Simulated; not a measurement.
# Zr2S3: the cost of one run

Program: an electronic-structure code. Level of theory: DFT PBE, scalar-relativistic, plane waves, PAW. These are calculated values, not measurements.

## Step 1: Starting point

Symmetry: R32, No. 155, trigonal system. Conventional cell: a = 6.307 Å, b = 6.307 Å, c = 7.834 Å, α = 90.00°, β = 90.00°, γ = 120.00°. Zr (site symmetry 3) has 6 S at 2.48 to 2.52 Å as nearest neighbours. Around S (site symmetry 2) lie 4 Zr at 2.48 to 2.52 Å.

As a file:

```xyz
5
Lattice="3.1534 1.8206 2.6113 -3.1534 1.8206 2.6113 0.0000 -3.6413 2.6113" Properties=species:S:1:pos:R:3 pbc="T T T"
Zr    0.0000    0.0000    1.9749
Zr    0.0000    0.0000    5.8590
S     0.8044   -1.3933    3.9170
S     0.8044    1.3933    3.9170
S    -1.6089    0.0000    3.9170
```

This is candidate A: Ni3S2 type (R32, No. 155).

(A quick probe on a coarse mesh, which set the mesh and smearing, is not shown.)

## Step 3: Coarse relaxation (candidate A)

input.yaml

```yaml
crystal:
  lattice:
    - [3.1534420841, 1.8206406361, 2.6113298089]
    - [-3.1534420841, 1.8206406361, 2.6113298089]
    - [0.0, -3.6412812722, 2.6113298089]
  atoms:
    - { symbol: Zr, position: [0.2521, 0.2521, 0.2521] }
    - { symbol: Zr, position: [0.7479, 0.7479, 0.7479] }
    - { symbol: S, position: [0.5, 0.2449, 0.7551] }
    - { symbol: S, position: [0.7551, 0.5, 0.2449] }
    - { symbol: S, position: [0.2449, 0.7551, 0.5] }
basis:
  ecutwfc: 420
kpoints:
  mp_grid: { grid: [6, 6, 6] }
hamiltonian:
  xc: pbe
scf:
  occupations: { method: gaussian, width: 0.1 }
  lower_state_search: "off"
output:
  forces: true
  stress: true
  eigenvalues: true
relax:
  adjacent_minimum: "off"
  f_tol: 0.04
  max_steps: 70
  cell: { stress_tol: 0.4 }
```

Run with:

```
> dft run input.yaml --threads 1 --pin off --max-ram 2560MiB --backend cpu --events-out ev --progress --plain --runs-dir out
```

**Question.** How long does this run take on 1 thread of an x86-64 CPU, shared host, and how much memory does it need?

About 1.9 min, with a peak of 0.42 GiB.
